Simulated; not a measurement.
# RbSn2: candidate structures

Which of 2 starting structures gives the lowest energy for RbSn2? Each is relaxed alike.

Method: DFT PBE, scalar-relativistic, plane waves, PAW.

## 1. The structure to begin with

It takes space group Pnnm (No. 58, orthorhombic). Conventional cell: a = 5.663 Å, b = 6.911 Å, c = 4.315 Å, α = 90.00°, β = 90.00°, γ = 90.00°. Around Rb (site symmetry 2/m) lie 6 Sn at 2.85 to 2.87 Å. Around Sn (site symmetry m) lie 1 Sn at 2.82 Å and 3 Rb at 2.85 to 2.87 Å.

Coordinates:

```
Rb Sn
1.0
     5.66273    0.00000    0.00000
     0.00000    6.91132    0.00000
     0.00000    0.00000    4.31451
Rb Sn
2 4
Cartesian
  0.0000 0.0000 0.0000
  2.8314 3.4557 2.1573
  1.1348 2.6173 0.0000
  4.5279 4.2940 0.0000
  3.9662 0.8383 2.1573
  1.6966 6.0730 2.1573
```

This is candidate A: marcasite type (Pnnm, No. 58).

## 2. Quick check of gap, pressure and forces (candidate A)

Contents of input.yaml:

```yaml
crystal:
  lattice:
    - [5.6627291029, 0.0, 0.0]
    - [0.0, 6.9113171695, 0.0]
    - [0.0, 0.0, 4.3145088049]
  atoms:
    - { symbol: Rb, position: [0.0, 0.0, 0.0] }
    - { symbol: Rb, position: [0.5, 0.5, 0.5] }
    - { symbol: Sn, position: [0.2004, 0.3787, 0.0] }
    - { symbol: Sn, position: [0.7996, 0.6213, 0.0] }
    - { symbol: Sn, position: [0.7004, 0.1213, 0.5] }
    - { symbol: Sn, position: [0.2996, 0.8787, 0.5] }
basis:
  ecutwfc: 420
kpoints:
  mp_grid: { grid: [4, 4, 4] }
hamiltonian:
  xc: pbe
scf:
  occupations: { method: gaussian, width: 0.1 }
  lower_state_search: "off"
output:
  forces: true
  stress: true
  eigenvalues: true
```

On the command line:

```bash
dft run input.yaml --threads 1 --pin off --max-ram 2560MiB --backend cpu --events-out ev --progress --plain --runs-dir out
```

The log of the run (excerpt; [...] marks lines left out):

```text
[...]
SCF converged after 7 iterations
Free energy (F): -30622.703773 eV
[...]
E sigma→0 (E₀):  -30622.685031 eV
Entropy (-TS):   -0.037483 eV (-6.247 meV/atom)
Fermi energy:    9.814424 eV
[...]
--- Forces (eV/Å), atoms counted from 1 ---
  atom   1  Rb     0.00000000     0.00000000     0.00000000
  atom   2  Rb    -0.00000000     0.00000000     0.00000000
  atom   3  Sn    -1.08232770     0.50229995     0.00000000
  atom   4  Sn     1.08232770    -0.50229995     0.00000000
  atom   5  Sn    -1.08232770    -0.50229995     0.00000000
  atom   6  Sn     1.08232770     0.50229995     0.00000000
[...]
--- Stress (GPa, compression-positive) ---
       14.153859       0.000000       0.000000
        0.000000      18.600023       0.000000
        0.000000       0.000000      22.673049
  P = ⅓ Tr σ = 18.4756 GPa (184.756 kbar)
--- Band table (eV; the first three rows and the last of 27) ---
[...]
```

Run time: 12 s. Hardware: 1 thread of Arm Neoverse V2, shared host; peak memory 0.45 GiB.

The probe gives pressure 18.5 GPa, largest force 1.19 eV/Å, gap on this mesh none (metal). Stress or forces are large, so a loose relaxation on a coarse mesh comes first.

## 3. Rough relaxation on the coarse mesh (candidate A)

Edit input.yaml of step 2 so:

```diff
@@ -25 +25,6 @@
   eigenvalues: true
+relax:
+  adjacent_minimum: "off"
+  f_tol: 0.04
+  max_steps: 70
+  cell: { stress_tol: 0.4 }
```

On the command line:

```bash
dft run input.yaml --threads 1 --pin off --max-ram 2560MiB --backend cpu --events-out ev --progress --plain --runs-dir out
```

The log of the run:

```text
Warning: RAYON_NUM_THREADS=1 ignored (pool sized by the plan → 1); use --threads N
Engine: dft, aarch64-unknown-linux-gnu
Pseudopotentials: kind: paw
Pseudopotential: Rb, paw, valence charge 9, recommended cutoff 420 eV (normal), Rb.paw
Pseudopotential: Sn, paw, valence charge 14, recommended cutoff 420 eV (normal), Sn.paw
Functional definition: PBE
  parameter kappa = 0.804
  parameter beta = 0.06672455060314922
  exchange = pbe_x(kappa = kappa, mu = beta*pi^2/3)
  correlation = pbe_c(beta = beta)
Crystal: 6 atoms, lattice volume = 168.857 Å³
Basis set: ecut = 420 eV, 3303 PW (Γ), exchange–correlation on 80×96×60 points (8 copies of the dense FFT grid, shifted against one another)
Bands: 45, of which v1, the nominal top of the filled ones, is band 37 counted from 1 (36 counted from 0)
Symmetry: 8 space group operations
Space group: Pnnm (ITA 58), of the structure as read, at distance tolerance 5.5e-5 Å
k-points: 27 of 64
Non-local potential: Rb, projectors of the file, l = 0: 3, l = 1: 2, l = 2: 2
Non-local potential: Sn, projectors of the file, l = 0: 2, l = 1: 2, l = 2: 2, l = 3: 2
PAW form: soft (Blöchl's): semilocal exchange-correlation on the pseudo side does not see the compensation charge
PAW one-centre angular grid: Rb, 110 points (default); XC on 64 Gauss nodes
PAW one-centre angular grid: Sn, 590 points (default); XC on 64 Gauss nodes
Initial density: superposition of atomic densities (neutral atoms: chi_scale 0, normalization atom), corrected by the library's trained network
Initial wavefunctions: pseudopotential atomic-orbital guess
Functional: x = pbe(κ = 0.804, μ = 0.2195149727645171), c = pbe(β = 0.06672455060314922)
SCF iter   1: F=—  HF=-30622.718053 eV  |F-HF|=—  |Δ(HF+E_count)|=         —  Δρ=3.69e-3  dr2=4.32e-2  ethr=1.77e-3  ⟨swp⟩=9.6  Hψ=5782  notcnv=0
preconditioner: auto → Kerker (q_TF=auto, 2.378 Å⁻¹)  [metal: Δε(μ)=0.094 eV  Ē_g=17.452 eV  σ=0.100 eV  W_gap=0.44  n_scr=38 (ndim 8)  ℏωp=23.9 eV  f_vac=0.000  D(μ)=7.45/eV (n_scr^D=64)]
SCF iter   2: F=—  HF=-30622.710126 eV  |F-HF|=—  |Δ(HF+E_count)|=   7.93e-3  Δρ=2.36e-3  dr2=1.94e-2  ethr=5.83e-5  ⟨swp⟩=1.4  Hψ=1449  notcnv=0  defer=1
SCF iter   3: F=—  HF=-30622.703755 eV  |F-HF|=—  |Δ(HF+E_count)|=   6.37e-3  Δρ=4.49e-4  dr2=3.64e-4  ethr=2.62e-5  ⟨swp⟩=2.7  Hψ=1996  notcnv=0  defer=1
SCF iter   4: F=—  HF=-30622.703749 eV  |F-HF|=—  |Δ(HF+E_count)|=   6.03e-6  Δρ=1.49e-4  dr2=5.05e-5  ethr=4.93e-7  ⟨swp⟩=2.9  Hψ=2073  notcnv=0  defer=1
SCF iter   5: F=—  HF=-30622.703773 eV  |F-HF|=—  |Δ(HF+E_count)|=   2.39e-5  Δρ=4.49e-5  dr2=4.88e-6  ethr=6.83e-8  ⟨swp⟩=2.9  Hψ=2198  notcnv=0  defer=1
SCF iter   6: F=—  HF=-30622.703772 eV  |F-HF|=—  |Δ(HF+E_count)|=   2.48e-7  Δρ=1.58e-5  dr2=6.51e-7  ethr=6.60e-9  ⟨swp⟩=2.0  Hψ=2095  notcnv=0  defer=1
SCF iter   7: F=-30622.703773 eV  HF=-30622.703773 eV  |F-HF|=6.08e-9  |Δ(HF+E_count)|=   1.05e-7  Δρ=4.39e-6  dr2=4.74e-8  ethr=1.35e-10  ⟨swp⟩=11.1  Hψ=6160  notcnv=0
SCF 1 converged in 7 iterations: F = -30622.703773 eV  dr2 = 4.74e-8
relax step   1: F+E_penalty+E_count = -30622.70377258 eV  Δ(F+E_penalty+E_count) = +0.000e0 eV  max|allowed force component| = 1.082e0 eV/Å  Δτ_max = 0.0000 Å  P = +18.476 GPa  Ω = 168.857 Å³  (7 SCF iters, dr2 threshold 1.00e-7 eV, accepted)
[... from here on, the SCF cycles and remarks between the steps are left out ...]
relax step   2: F+E_penalty+E_count = -30624.99748929 eV  Δ(F+E_penalty+E_count) = -2.294e0 eV  max|allowed force component| = 6.777e-1 eV/Å  Δτ_max = 0.0689 Å  P = +11.245 GPa  Ω = 190.328 Å³  energy of the carried Pulay correction = -2.863e-3 eV  (7 SCF iters, dr2 threshold 6.00e-7 eV, accepted)
relax step   3: F+E_penalty+E_count = -30626.54535530 eV  Δ(F+E_penalty+E_count) = -1.548e0 eV  max|allowed force component| = 1.171e-1 eV/Å  Δτ_max = 0.0913 Å  P = +7.175 GPa  Ω = 213.695 Å³  energy of the carried Pulay correction = -5.617e-3 eV  (7 SCF iters, dr2 threshold 6.00e-7 eV, accepted)
relax step   4: F+E_penalty+E_count = -30627.43799103 eV  Δ(F+E_penalty+E_count) = -8.926e-1 eV  max|allowed force component| = 3.924e-1 eV/Å  Δτ_max = 0.0131 Å  P = +3.366 GPa  Ω = 240.346 Å³  energy of the carried Pulay correction = -8.380e-3 eV  (7 SCF iters, dr2 threshold 6.00e-7 eV, accepted)
relax step   5: F+E_penalty+E_count = -30627.90389502 eV  Δ(F+E_penalty+E_count) = -4.659e-1 eV  max|allowed force component| = 1.622e-1 eV/Å  Δτ_max = 0.0700 Å  P = +1.913 GPa  Ω = 263.210 Å³  energy of the carried Pulay correction = -1.049e-2 eV  (7 SCF iters, dr2 threshold 6.00e-7 eV, accepted)
relax step   6: F+E_penalty+E_count = -30628.03094203 eV  Δ(F+E_penalty+E_count) = -1.270e-1 eV  max|allowed force component| = 9.389e-2 eV/Å  Δτ_max = 0.0177 Å  P = -0.212 GPa  Ω = 283.327 Å³  energy of the carried Pulay correction = -1.217e-2 eV  (6 SCF iters, dr2 threshold 6.00e-7 eV, accepted)
relax step   7: F+E_penalty+E_count = -30628.03980902 eV  Δ(F+E_penalty+E_count) = -8.867e-3 eV  max|allowed force component| = 4.979e-2 eV/Å  Δτ_max = 0.0130 Å  P = -0.132 GPa  Ω = 282.381 Å³  energy of the carried Pulay correction = -1.209e-2 eV  (5 SCF iters, dr2 threshold 6.00e-7 eV, accepted)
relax step   8: F+E_penalty+E_count = -30628.09931064 eV  Δ(F+E_penalty+E_count) = -5.950e-2 eV  max|allowed force component| = 4.077e-1 eV/Å  Δτ_max = 0.1030 Å  P = -0.176 GPa  Ω = 274.960 Å³  energy of the carried Pulay correction = -1.149e-2 eV  (7 SCF iters, dr2 threshold 1.55e-7 eV, accepted)
relax step   9: F+E_penalty+E_count = -30628.23894308 eV  Δ(F+E_penalty+E_count) = -1.396e-1 eV  max|allowed force component| = 5.299e-1 eV/Å  Δτ_max = 0.1114 Å  P = -0.517 GPa  Ω = 264.565 Å³  energy of the carried Pulay correction = -1.060e-2 eV  (7 SCF iters, dr2 threshold 6.00e-7 eV, accepted)
relax step  10: F+E_penalty+E_count = -30628.42864993 eV  Δ(F+E_penalty+E_count) = -1.897e-1 eV  max|allowed force component| = 4.385e-1 eV/Å  Δτ_max = 0.0926 Å  P = -0.346 GPa  Ω = 252.242 Å³  energy of the carried Pulay correction = -9.503e-3 eV  (6 SCF iters, dr2 threshold 6.00e-7 eV, accepted)
relax step  11: F+E_penalty+E_count = -30628.53903607 eV  Δ(F+E_penalty+E_count) = -1.104e-1 eV  max|allowed force component| = 2.057e-1 eV/Å  Δτ_max = 0.0918 Å  P = +0.584 GPa  Ω = 239.327 Å³  energy of the carried Pulay correction = -8.281e-3 eV  (6 SCF iters, dr2 threshold 6.00e-7 eV, accepted)
relax step  12: F+E_penalty+E_count = -30628.38135766 eV  Δ(F+E_penalty+E_count) = +1.577e-1 eV  max|allowed force component| = 3.728e-1 eV/Å  Δτ_max = 0.0917 Å  P = +0.797 GPa  Ω = 240.993 Å³  energy of the carried Pulay correction = -8.443e-3 eV  (6 SCF iters, dr2 threshold 6.00e-7 eV, rejected (line search))
relax step  13: F+E_penalty+E_count = -30628.57088459 eV  Δ(F+E_penalty+E_count) = -3.185e-2 eV  max|allowed force component| = 1.180e-1 eV/Å  Δτ_max = 0.0541 Å  P = +0.312 GPa  Ω = 238.569 Å³  energy of the carried Pulay correction = -8.207e-3 eV  (8 SCF iters, accepted)
relax step  14: F+E_penalty+E_count = -30628.62451780 eV  Δ(F+E_penalty+E_count) = -5.363e-2 eV  max|allowed force component| = 5.436e-2 eV/Å  Δτ_max = 0.0852 Å  P = -0.253 GPa  Ω = 235.982 Å³  energy of the carried Pulay correction = -7.952e-3 eV  (6 SCF iters, dr2 threshold 6.00e-7 eV, accepted)
relax step  15: F+E_penalty+E_count = -30628.71085529 eV  Δ(F+E_penalty+E_count) = -8.634e-2 eV  max|allowed force component| = 8.901e-2 eV/Å  Δτ_max = 0.0642 Å  P = -0.151 GPa  Ω = 228.568 Å³  energy of the carried Pulay correction = -7.203e-3 eV  (6 SCF iters, dr2 threshold 6.00e-7 eV, accepted)
relax step  16: F+E_penalty+E_count = -30628.71983566 eV  Δ(F+E_penalty+E_count) = -8.980e-3 eV  max|allowed force component| = 5.982e-2 eV/Å  Δτ_max = 0.0325 Å  P = +0.363 GPa  Ω = 219.019 Å³  energy of the carried Pulay correction = -6.198e-3 eV  (6 SCF iters, dr2 threshold 6.00e-7 eV, accepted)
relax step  17: F+E_penalty+E_count = -30628.73978893 eV  Δ(F+E_penalty+E_count) = -1.995e-2 eV  max|allowed force component| = 2.988e-2 eV/Å  Δτ_max = 0.0255 Å  P = -0.032 GPa  Ω = 224.271 Å³  energy of the carried Pulay correction = -6.757e-3 eV  (5 SCF iters, dr2 threshold 6.00e-7 eV, accepted)
relax step  18: F+E_penalty+E_count = -30629.37381308 eV  Δ(F+E_penalty+E_count) = -6.340e-1 eV  max|allowed force component| = 5.714e-2 eV/Å  Δτ_max = 0.0000 Å  P = +3.387 GPa  Ω = 224.271 Å³  stress off target by 7.94e0 GPa  SCF on the basis re-selected at this cell (its energy is not comparable with the rows above)  (7 SCF iters)
relax step  19: F+E_penalty+E_count = -30629.75477281 eV  Δ(F+E_penalty+E_count) = -3.810e-1 eV  max|allowed force component| = 2.116e-1 eV/Å  Δτ_max = 0.0305 Å  P = +2.183 GPa  Ω = 235.781 Å³  energy of the carried Pulay correction = -8.899e-4 eV  (6 SCF iters, dr2 threshold 6.00e-7 eV, accepted)
relax step  20: F+E_penalty+E_count = -30630.07102509 eV  Δ(F+E_penalty+E_count) = -3.163e-1 eV  max|allowed force component| = 9.960e-2 eV/Å  Δτ_max = 0.0550 Å  P = +2.076 GPa  Ω = 245.386 Å³  energy of the carried Pulay correction = -1.610e-3 eV  (6 SCF iters, dr2 threshold 6.00e-7 eV, accepted)
relax step  21: F+E_penalty+E_count = -30630.30383429 eV  Δ(F+E_penalty+E_count) = -2.328e-1 eV  max|allowed force component| = 7.986e-2 eV/Å  Δτ_max = 0.0262 Å  P = +1.459 GPa  Ω = 256.096 Å³  energy of the carried Pulay correction = -2.408e-3 eV  (6 SCF iters, dr2 threshold 6.00e-7 eV, accepted)
relax step  22: F+E_penalty+E_count = -30630.45617351 eV  Δ(F+E_penalty+E_count) = -1.523e-1 eV  max|allowed force component| = 1.656e-2 eV/Å  Δτ_max = 0.0238 Å  P = +0.847 GPa  Ω = 267.325 Å³  energy of the carried Pulay correction = -3.238e-3 eV  (6 SCF iters, dr2 threshold 6.00e-7 eV, accepted)
relax step  23: F+E_penalty+E_count = -30630.54157050 eV  Δ(F+E_penalty+E_count) = -8.540e-2 eV  max|allowed force component| = 2.522e-2 eV/Å  Δτ_max = 0.0105 Å  P = +0.381 GPa  Ω = 276.564 Å³  energy of the carried Pulay correction = -3.893e-3 eV  (5 SCF iters, dr2 threshold 6.00e-7 eV, accepted)
relax step  24: F+E_penalty+E_count = -30630.56472221 eV  Δ(F+E_penalty+E_count) = -2.315e-2 eV  max|allowed force component| = 5.254e-2 eV/Å  Δτ_max = 0.0222 Å  P = +0.034 GPa  Ω = 285.485 Å³  energy of the carried Pulay correction = -4.523e-3 eV  (6 SCF iters, dr2 threshold 6.00e-7 eV, accepted)
relax step  25: F+E_penalty+E_count = -30630.56596468 eV  Δ(F+E_penalty+E_count) = -1.242e-3 eV  max|allowed force component| = 9.274e-3 eV/Å  Δτ_max = 0.0102 Å  P = -0.025 GPa  Ω = 285.140 Å³  energy of the carried Pulay correction = -4.493e-3 eV  (5 SCF iters, dr2 threshold 1.73e-7 eV, accepted)
relax step  26: F+E_penalty+E_count = -30630.60404772 eV  Δ(F+E_penalty+E_count) = -3.808e-2 eV  max|allowed force component| = 1.646e-2 eV/Å  Δτ_max = 0.0000 Å  P = +0.189 GPa  Ω = 285.140 Å³  stress off target by 5.59e-1 GPa  SCF on the basis re-selected at this cell (its energy is not comparable with the rows above)  (7 SCF iters)
relax step  27: F+E_penalty+E_count = -30630.61468923 eV  Δ(F+E_penalty+E_count) = -1.064e-2 eV  max|allowed force component| = 3.833e-3 eV/Å  Δτ_max = 0.0057 Å  P = +0.084 GPa  Ω = 289.320 Å³  energy of the carried Pulay correction = -2.485e-4 eV  (5 SCF iters, dr2 threshold 6.00e-7 eV, accepted)
relax step  28: F+E_penalty+E_count = -30630.61737034 eV  Δ(F+E_penalty+E_count) = -2.681e-3 eV  max|allowed force component| = 3.572e-3 eV/Å  Δτ_max = 0.0044 Å  P = +0.010 GPa  Ω = 292.446 Å³  energy of the carried Pulay correction = -4.298e-4 eV  (7 SCF iters, accepted)
relax step  29: F+E_penalty+E_count = -30630.61781357 eV  Δ(F+E_penalty+E_count) = -4.432e-4 eV  max|allowed force component| = 3.430e-3 eV/Å  Δτ_max = 0.0000 Å  P = +0.010 GPa  Ω = 292.446 Å³  stress off target by 2.76e-2 GPa  SCF on the basis re-selected at this cell (its energy is not comparable with the rows above)  (3 SCF iters)
basis re-selected at this cell: Δ(F+E_penalty+E_count) = -4.432e-4 eV, ΔP = -0.000 GPa vs the last step (what re-selecting the basis moved, of the pressure what is left beyond the Pulay correction that the steps carried, after the strain that the cell walked since its last selection, with what the two solves' SCF thresholds leave and, on support functions, any second-order correction that the steps lacked; it is no measure of the basis error at this ecutwfc). The dense FFT grid was sized anew with the basis: this SCF ran on 32×60×50 points, the steps before it on 32×60×48, so part of this shift can come from that change (see relax.cell in the input reference). This SCF's stress stands 2.76e-2 GPa from its target on what of the cell is left free (relax.cell.stress_tol is 4.00e-1 GPa) and its largest allowed force component is 3.43e-3 eV/Å (relax.f_tol is 4.00e-2 eV/Å): within both
SCF converged after 3 iterations
Free energy (F): -30630.617814 eV
Harris-Foulkes:  -30630.617814 eV  (|F-HF|=2.82e-9)
Internal energy: -30630.585372 eV  (E = F + TS)
E sigma→0 (E₀):  -30630.601593 eV
Entropy (-TS):   -0.032442 eV (-5.407 meV/atom)
Fermi energy:    4.341427 eV
--- Per-component energies (eV) ---
  E_band       = -844.096960
  E_kinetic    = 1127.687113
  E_local      = -7020.991057  (includes V_loc(G=0)·N_el)
  E_nonlocal   = 216.405024
  E_hartree    = 3489.162334
  E_xc         = -1787.513724
  E_vxc        = -652.476647  (∫ρ·V_xc dr)
  E_paw        = -21779.771996  (= ΣΔE_a)
  E_vpaw       = -1493.051031  (= ΣTr[D̂ρ^β])
  E_aug_tail   = -0.000003  (compensation charges beyond the density's cutoff)
  E_ewald      = -4875.563063
  E_smearing   = -0.032442  (= −TS)
  E_closure    = 0.000000  (closes the sum)
  Σ components = -30630.617814   (vs F -30630.617814, Δ=0.00e0)
--- Forces (eV/Å), atoms counted from 1 ---
  atom   1  Rb    -0.00000000     0.00000000    -0.00000000
  atom   2  Rb    -0.00000000     0.00000000     0.00000000
  atom   3  Sn     0.00250256    -0.00343018    -0.00000000
  atom   4  Sn    -0.00250256     0.00343018     0.00000000
  atom   5  Sn     0.00250256     0.00343018    -0.00000000
  atom   6  Sn    -0.00250256    -0.00343018     0.00000000
  max |Σ_I F_I| component: 1.73e-18 eV/Å
--- Stress (GPa, compression-positive) ---
        0.001106       0.000000       0.000000
        0.000000       0.000832       0.000000
        0.000000       0.000000       0.027608
  P = ⅓ Tr σ = 0.0098 GPa (0.098 kbar)
--- Band table (eV; the first three rows and the last of 27) ---
  k-point 0: bands = ["-23.4015", "-23.4012", "-17.0424", "-17.0422", "-16.9639", "-16.9638", "-16.9240", "-16.9236", "-16.8898", "-16.8892", "-16.8855", "-16.8853", "-16.8294", "-16.8278", "-16.7483", "-16.7482", "-16.7293", "-16.7291", "-16.7209", "-16.7203", "-16.6395", "-16.6390", "-7.5385", "-7.5139", "-7.5052", "-7.5006", "-7.4953", "-7.4815", "-4.3335", "-4.1389", "-0.1906", "0.2783", "2.6388", "3.1041", "3.3227", "3.5542", "4.0443", "4.4254", "5.0395", "5.3431", "5.7530", "6.8628", "7.0199", "7.0755", "8.2011"]
[... 3 lines left out ...]
--- Relaxed structure (26 steps of the walk, 25 accepted, 3 SCFs on fresh bases) ---
  F+E_penalty+E_count = -30630.61781357 eV   max|allowed force component| = 3.430e-3 eV/Å   (the final SCF, on the basis selected at the relaxed cell)
  cell:  # Å, volume = 292.4456 Å³
    - [4.6911266844323505, 0.0, 0.0]
    - [0.0, 8.52671325339394, 0.0]
    - [0.0, 0.0, 7.311159822764733]
  atoms:
    - { symbol: Rb, position: [2.3932854476701378e-20, -2.928304410970461e-19, 0.0] }
    - { symbol: Rb, position: [0.49999999999999994, 0.5000000000000001, 0.5] }
    - { symbol: Sn, position: [0.24933296967126295, 0.40909535323196966, 0.0] }
    - { symbol: Sn, position: [0.7506670303287367, 0.5909046467680303, 0.0] }
    - { symbol: Sn, position: [0.749332969671263, 0.09090464676803046, 0.5] }
    - { symbol: Sn, position: [0.25066703032873694, 0.9090953532319697, 0.5] }
```

Wall time 7.4 min (1 thread of Arm Neoverse V2, shared host); peak memory 0.61 GiB.

Step by step:

```
step  E - E(step 1) (eV/cell)  largest force component (eV/Å)  pressure (GPa)  volume (Å³)
   1                   0.0000                          1.0823           18.48       168.86
   2                  -2.2937                          0.6777           11.25       190.33
   3                  -3.8416                          0.1171            7.18       213.69
   4                  -4.7342                          0.3924            3.37       240.35
   5                  -5.2001                          0.1622            1.91       263.21
   6                  -5.3272                          0.0939           -0.21       283.33
   7                  -5.3360                          0.0498           -0.13       282.38
   8                  -5.3955                          0.4077           -0.18       274.96
   9                  -5.5352                          0.5299           -0.52       264.57
  10                  -5.7249                          0.4385           -0.35       252.24
  11                  -5.8353                          0.2057            0.58       239.33
  12                  -5.6776                          0.3728            0.80       240.99
  13                  -5.8671                          0.1180            0.31       238.57
  14                  -5.9207                          0.0544           -0.25       235.98
  15                  -6.0071                          0.0890           -0.15       228.57
  16                  -6.0161                          0.0598            0.36       219.02
  17                  -6.0360                          0.0299           -0.03       224.27
  18                  -6.6700                          0.0571            3.39       224.27
  19                  -7.0510                          0.2116            2.18       235.78
  20                  -7.3673                          0.0996            2.08       245.39
  21                  -7.6001                          0.0799            1.46       256.10
  22                  -7.7524                          0.0166            0.85       267.32
  23                  -7.8378                          0.0252            0.38       276.56
  24                  -7.8609                          0.0525            0.03       285.48
  25                  -7.8622                          0.0093           -0.02       285.14
  26                  -7.9003                          0.0165            0.19       285.14
  27                  -7.9109                          0.0038            0.08       289.32
  28                  -7.9136                          0.0036            0.01       292.45
  29                  -7.9140                          0.0034            0.01       292.45
```

Step 1 is the start. Steps 18, 26, 29 each repeat the geometry before them on a plane-wave basis chosen anew, so the energy can jump there without any move. Step 12 was tried and not accepted.

|  | before | after | change |
| --- | --- | --- | --- |
| a (Å) | 5.663 | 4.691 | -17.2 % |
| b (Å) | 6.911 | 8.527 | +23.4 % |
| c (Å) | 4.315 | 7.311 | +69.5 % |
| volume (Å³/atom) | 28.14 | 48.74 | +73.2 % |
| shortest distance (Å) | 2.822 | 2.806 | -0.5 % |
| space group (0.01 Å) | Pnnm | Pnnm | same |

Forces and stress were held to the start's 8 operations: a distortion of lower symmetry was not tested.

(Part 1 of 3 ends here.)
